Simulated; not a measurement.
# CdCP2: a single-point run

Wanted: a converged single-point run for CdCP2, and a check of what comes out. The structure is shown as the input types it. The cell is built on a prototype (ordering on zincblende) and needn't be the phase found in nature.

Computed with an electronic-structure code (density functional or hybrid calculation with the settings of its input, plane waves (as first typed), unless a step's input says otherwise).

4 further runs of the same task are left out: 4 that didn't finish.

### Step 1. The starting structure

Symmetry: R3m, No. 160, trigonal system. The conventional cell has a = 2.877 Å, b = 2.877 Å, c = 26.747 Å, α = 90.00°, β = 90.00°, γ = 120.00°. Cd (site symmetry 3m) has 6 Cd at 2.88 Å and 1 P at 3.00 Å as nearest neighbours. Around C (site symmetry 3m) lie 4 P at 1.86 Å. P (site symmetry 3m) has 1 C at 1.86 Å as nearest neighbours. Around P (site symmetry 3m) lie 3 C at 1.86 Å.

Coordinates:

```xyz
4
Lattice="1.4387 0.8306 8.9157 -1.4387 0.8306 8.9157 0.0000 -1.6613 8.9157" Properties=species:S:1:pos:R:3 pbc="T T T"
Cd    1.4387    0.8306    8.1479
C     0.0000    0.0000   13.2267
P     0.0000    0.0000   11.3660
P     0.0000    0.0000   22.9824
```

### Step 2. Running it

input.yaml

```yaml
crystal:
  lattice:
    - [1.4387227091, 0.8306469436, 8.915690616]
    - [-1.4387227091, 0.8306469436, 8.915690616]
    - [0.0, -1.6612938866, 8.9156906161]
  atoms:
    - { symbol: Cd, position: [0.9712949633, -0.0287050367, -0.0287050367] }
    - { symbol: C, position: [0.4945106554, 0.4945106554, 0.4945106554] }
    - { symbol: P, position: [0.4249440651, 0.4249440651, 0.4249440651] }
    - { symbol: P, position: [0.8592503163, 0.8592503163, 0.8592503163] }
kpoints:
  mp_grid: { grid: [8, 8, 8] }
hamiltonian:
  xc: pbe
scf:
  occupations: { method: fermi_dirac, width: 0.02 }
  n_extra_bands: 5
  max_iter: 86
output:
  forces: true
  stress: true
  eigenvalues: true
basis:
  ecutrho_ratio: 1
```

Started as:

```bash
> dft run input.yaml --threads 4 --pin off --max-ram 3686MiB --backend cpu --events-out ev --progress --plain --runs-dir out
```

Log:

```text
Warning: basis.ecutrho_ratio = 1 (ecutrho = 420 eV) is below the records' recommended 1680 eV
settings of this run that can trade accuracy for cost: basis.ecutrho_ratio < 4. Do not mix this run's numbers with those of runs without the same settings; the input reference describes each key
Warning: RAYON_NUM_THREADS=4 ignored (pool sized by the plan → 4); use --threads N
basis.fft_grid_basis auto: the FFT boxes are laid along the combinations [[1, 0, -1], [0, 1, -1], [0, 0, 1]] of the cell's own vectors, 2.877, 2.877 and 9.069 Å long. The dense box has 18×18×48 points. Along the cell's own vectors, as sized, it would have 48×48×48, 7.11 times as many. Of the 6 symmetry operations that the crystal satisfies within crystal.symmetry.tolerance (time reversal apart; of a slab, those that keep its plane) the dense box along the cell's own vectors carries 6, and the one as laid loses 4 of those. basis.fft_grid_basis: typed keeps the cell's own vectors: state it where this run's energies or levels are differenced outside the engine with another run's, or held beside a run that keeps those vectors.
scf.n_extra_bands = 5 over 17 filled bands (N_el = 34.0): the run solves 22 bands
Engine: dft, aarch64-unknown-linux-gnu
Pseudopotentials: kind: paw
Pseudopotential: Cd, paw, valence charge 20, recommended cutoff 420 eV (normal), Cd.paw
Pseudopotential: C, paw, valence charge 4, recommended cutoff 420 eV (normal), C.paw
Pseudopotential: P, paw, valence charge 5, recommended cutoff 420 eV (normal), P.paw
Functional definition: PBE
  parameter kappa = 0.804
  parameter beta = 0.06672455060314922
  exchange = pbe_x(kappa = kappa, mu = beta*pi^2/3)
  correlation = pbe_c(beta = beta)
Crystal: 4 atoms, lattice volume = 63.929 Å³
Basis set: ecut = 420 eV, 1253 PW (Γ), FFT grids on a1−a3, a2−a3, a3, exchange–correlation on 36×36×96 points (8 copies of the dense FFT grid, shifted against one another)
Bands: 22, of which v1, the nominal top of the filled ones, is band 17 counted from 1 (16 counted from 0)
Symmetry: 6 space group operations
Space group: R3m (ITA 160), of the structure as read, at distance tolerance 4.0e-5 Å
k-points: 65 of 512 (time reversal used)
Non-local potential: Cd, projectors of the file, l = 0: 3, l = 1: 2, l = 2: 2, l = 3: 1
Non-local potential: C, projectors of the file, l = 0: 2, l = 1: 2, l = 2: 1
Non-local potential: P, projectors of the file, l = 0: 2, l = 1: 2, l = 2: 2
PAW form: soft (Blöchl's): semilocal exchange-correlation on the pseudo side does not see the compensation charge
PAW one-centre angular grid: Cd, 590 points (default); XC on 64 Gauss nodes
PAW one-centre angular grid: C, 110 points (default); XC on 64 Gauss nodes
PAW one-centre angular grid: P, 110 points (default); XC on 64 Gauss nodes
Initial density: superposition of atomic densities (neutral atoms: chi_scale 0, normalization atom), corrected by the library's trained network
Initial wavefunctions: pseudopotential atomic-orbital guess
Functional: x = pbe(κ = 0.804, μ = 0.2195149727645171), c = pbe(β = 0.06672455060314922)
SCF iter   1: F=—  HF=-10015.471806 eV  |F-HF|=—  |Δ(HF+E_count)|=         —  Δρ=5.86e-3  dr2=9.16e-2  ethr=1.77e-3  ⟨swp⟩=7.2  Hψ=7790  notcnv=0
preconditioner: auto → none  [metal: Δε(μ)=0.004 eV  Ē_g=10.982 eV  σ=0.020 eV  W_gap=0.05  n_scr=6 (ndim 8)  ℏωp=23.7 eV  f_vac=0.001  D(μ)=4.48/eV (n_scr^D=52)  sad-step TF]
SCF iter   2: F=—  HF=-10015.467304 eV  |F-HF|=—  |Δ(HF+E_count)|=   4.50e-3  Δρ=4.10e-3  dr2=6.60e-2  ethr=2.69e-4  ⟨swp⟩=1.5  Hψ=2007  notcnv=0  defer=1
SCF iter   3: F=—  HF=-10015.456346 eV  |F-HF|=—  |Δ(HF+E_count)|=   1.10e-2  Δρ=1.76e-3  dr2=7.70e-3  ethr=1.94e-4  ⟨swp⟩=2.7  Hψ=2013  notcnv=0  defer=11
SCF iter   4: F=—  HF=-10015.454921 eV  |F-HF|=—  |Δ(HF+E_count)|=   1.43e-3  Δρ=6.67e-4  dr2=1.63e-3  ethr=2.26e-5  ⟨swp⟩=3.0  Hψ=2802  notcnv=0  defer=52
SCF iter   5: F=—  HF=-10015.454702 eV  |F-HF|=—  |Δ(HF+E_count)|=   2.19e-4  Δρ=2.54e-4  dr2=1.44e-4  ethr=4.79e-6  ⟨swp⟩=2.0  Hψ=2288  notcnv=0  defer=49
SCF iter   6: F=—  HF=-10015.454690 eV  |F-HF|=—  |Δ(HF+E_count)|=   1.17e-5  Δρ=1.25e-4  dr2=6.93e-6  ethr=4.23e-7  ⟨swp⟩=2.3  Hψ=1884  notcnv=0  defer=49
SCF iter   7: F=—  HF=-10015.454522 eV  |F-HF|=—  |Δ(HF+E_count)|=   1.68e-4  Δρ=4.71e-5  dr2=7.80e-7  ethr=2.04e-8  ⟨swp⟩=2.2  Hψ=2514  notcnv=0  defer=49
SCF iter   8: F=-10015.454523 eV  HF=-10015.454523 eV  |F-HF|=6.13e-8  |Δ(HF+E_count)|=   8.99e-7  Δρ=1.19e-5  dr2=4.86e-8  ethr=2.94e-10  ⟨swp⟩=7.9  Hψ=7635  notcnv=0
SCF 1 converged in 8 iterations: F = -10015.454523 eV  dr2 = 4.86e-8
SCF converged after 8 iterations
Free energy (F): -10015.454523 eV
Harris-Foulkes:  -10015.454523 eV  (|F-HF|=6.13e-8)
Internal energy: -10015.449364 eV  (E = F + TS)
E sigma→0 (E₀):  -10015.451943 eV
Entropy (-TS):   -0.005159 eV (-1.290 meV/atom)
Fermi energy:    11.146804 eV
--- Per-component energies (eV) ---
  E_band       = -421.132967
  E_kinetic    = 736.737545
  E_local      = -4962.954871  (includes V_loc(G=0)·N_el)
  E_nonlocal   = 125.799857
  E_hartree    = 2321.586219
  E_xc         = -348.844337
  E_vxc        = -404.221897  (∫ρ·V_xc dr)
  E_paw        = -5319.501812  (= ΣΔE_a)
  E_vpaw       = -559.678173  (= ΣTr[D̂ρ^β])
  E_aug_tail   = 0.004799  (compensation charges beyond the density's cutoff)
  E_ewald      = -2568.276764
  E_smearing   = -0.005159  (= −TS)
  E_closure    = -0.000000  (closes the sum)
  Σ components = -10015.454523   (vs F -10015.454523, Δ=0.00e0)
--- Forces (eV/Å), atoms counted from 1 ---
  atom   1  Cd     0.00000000     0.00000000     0.01116286
  atom   2  C      0.00000000    -0.00000000    -0.25626714
  atom   3  P      0.00000000    -0.00000000    -0.02002315
  atom   4  P      0.00000000     0.00000000     0.26543209
  max |Σ_I F_I| component: 3.05e-4 eV/Å
--- Stress (GPa, compression-positive) ---
        1.692909       0.000000       0.000000
        0.000000       1.692909       0.000000
        0.000000       0.000000       1.946491
  P = ⅓ Tr σ = 1.7774 GPa (17.774 kbar)
--- Band table (eV; the first three rows and the last of 65) ---
  k-point 0: bands = ["-91.9851", "-52.9542", "-52.9264", "-52.9264", "-7.7854", "-2.6587", "1.1873", "1.8783", "1.8783", "1.9056", "2.6507", "2.6507", "5.1094", "6.6414", "7.9313", "7.9313", "12.9947", "14.6597", "14.6868", "14.6868", "15.0246", "16.0741"]
  k-point 1: bands = ["-91.9841", "-52.9529", "-52.9383", "-52.9295", "-7.4737", "-2.3523", "1.3616", "1.8098", "2.0455", "2.2293", "2.4789", "2.6220", "5.3350", "6.3854", "6.9866", "7.4530", "12.5690", "13.8700", "14.4938", "14.7215", "15.4664", "16.1250"]
  k-point 2: bands = ["-91.9816", "-52.9669", "-52.9498", "-52.9369", "-6.5555", "-1.4786", "1.3677", "1.9758", "2.1073", "2.4703", "2.5532", "2.9264", "3.8201", "6.1359", "6.5617", "7.7167", "10.2450", "12.8102", "13.9011", "13.9148", "16.0294", "16.7455"]
  k-point 64: bands = ["-91.9851", "-52.9542", "-52.9264", "-52.9264", "-7.7848", "-2.6775", "1.1883", "1.8783", "1.8783", "2.3049", "2.6507", "2.6507", "3.8807", "7.9314", "7.9314", "8.4372", "10.8738", "14.6846", "14.6846", "14.8795", "16.0759", "16.0759"]
settings of this run that can trade accuracy for cost: basis.ecutrho_ratio < 4. Do not mix this run's numbers with those of runs without the same settings; the input reference describes each key
```

It took 2.5 s on 4 threads of Arm Neoverse V1, shared host; peak memory 0.41 GiB.

### Step 3. Can this be trusted?

This run ends as converged, with warnings (cutoff below recommended). Its log warns: «basis.ecutrho_ratio = 1 (ecutrho = 420 eV) is below the records' recommended 1680 eV»

In the input, basis.ecutrho_ratio is 1. The density cutoff must be at least four times the energy cutoff of the waves.

To check: delete basis.ecutrho_ratio (the default then holds).

### Step 4. Second run, to compare

Other changes include scf.max_iter.

input.yaml: that of step 2 with these lines changed.

```diff
@@ -17,3 +17,2 @@
   n_extra_bands: 5
-  max_iter: 86
 output:
@@ -22,3 +21 @@
   eigenvalues: true
-basis:
-  ecutrho_ratio: 1
```

Started as:

```bash
> dft run input.yaml --threads 4 --pin off --max-ram 3686MiB --backend cpu --events-out ev --progress --plain --runs-dir out
```

Excerpt of the output:

```text
[...]
Basis set: ecut = 420 eV, 1253 PW (Γ), FFT grids on a1−a3, a2−a3, a3, exchange–correlation on 40×40×128 points (8 copies of the dense FFT grid, shifted against one another)
[...]
k-points: 65 of 512 (time reversal used)
[...]
SCF iter   1: F=—  HF=-10015.421282 eV  |F-HF|=—  |Δ(HF+E_count)|=         —  Δρ=5.85e-3  dr2=9.26e-2  ethr=1.77e-3  ⟨swp⟩=7.2  Hψ=7799  notcnv=0
preconditioner: auto → none  [metal: Δε(μ)=0.003 eV  Ē_g=10.972 eV  σ=0.020 eV  W_gap=0.04  n_scr=6 (ndim 8)  ℏωp=23.7 eV  f_vac=0.000  D(μ)=4.48/eV (n_scr^D=52)  sad-step TF]
SCF iter   2: F=—  HF=-10015.416276 eV  |F-HF|=—  |Δ(HF+E_count)|=   5.01e-3  Δρ=4.07e-3  dr2=6.67e-2  ethr=2.72e-4  ⟨swp⟩=1.4  Hψ=1994  notcnv=0  defer=1
[...]
SCF iter   7: F=—  HF=-10015.403264 eV  |F-HF|=—  |Δ(HF+E_count)|=   2.91e-6  Δρ=4.41e-5  dr2=6.90e-7  ethr=2.14e-8  ⟨swp⟩=2.3  Hψ=1837  notcnv=0  defer=49
SCF iter   8: F=-10015.403265 eV  HF=-10015.403265 eV  |F-HF|=4.17e-8  |Δ(HF+E_count)|=   7.00e-7  Δρ=1.15e-5  dr2=5.16e-8  ethr=2.94e-10  ⟨swp⟩=9.6  Hψ=6932  notcnv=0
[...]
SCF converged after 8 iterations
Free energy (F): -10015.403265 eV
[...]
E sigma→0 (E₀):  -10015.400674 eV
[...]
Fermi energy:    11.136819 eV
[...]
  P = ⅓ Tr σ = 1.8377 GPa (18.377 kbar)
[...]
```

Wall time 2.9 s (4 threads of Arm Neoverse V1, shared host); peak memory 0.43 GiB.

```tsv
run	ending	energy change	pressure (GPa)	gap (eV)	force (eV/Å)	cycles	time
first try	converged	-12.8 meV/atom	1.8	0.00	0.27	8	2.5 s
second try	converged	0	1.8	0.00	0.29	8	2.9 s
```

### Step 5. Results

| quantity | value |
| --- | --- |
| first try | converged, 8 SCF cycles |
| fault in the input | density grid too coarse |
| second try | converged, 8 SCF cycles |
| energy (zero set by the potentials) | -10015.4033 eV |
| pressure | 1.84 GPa |
| gap on the mesh | none (metal on this mesh) |
| largest force | 0.292 eV/Å |

Both runs converge, but the first lies -12.8 meV/atom from the second; on mending, the largest force goes from 0.27 to 0.29 eV/Å. The second, on usual settings, is the one to trust of the two, though its own convergence isn't tested here. The largest force in the second run is 0.292 eV/Å, so the atoms are not at their relaxed places.
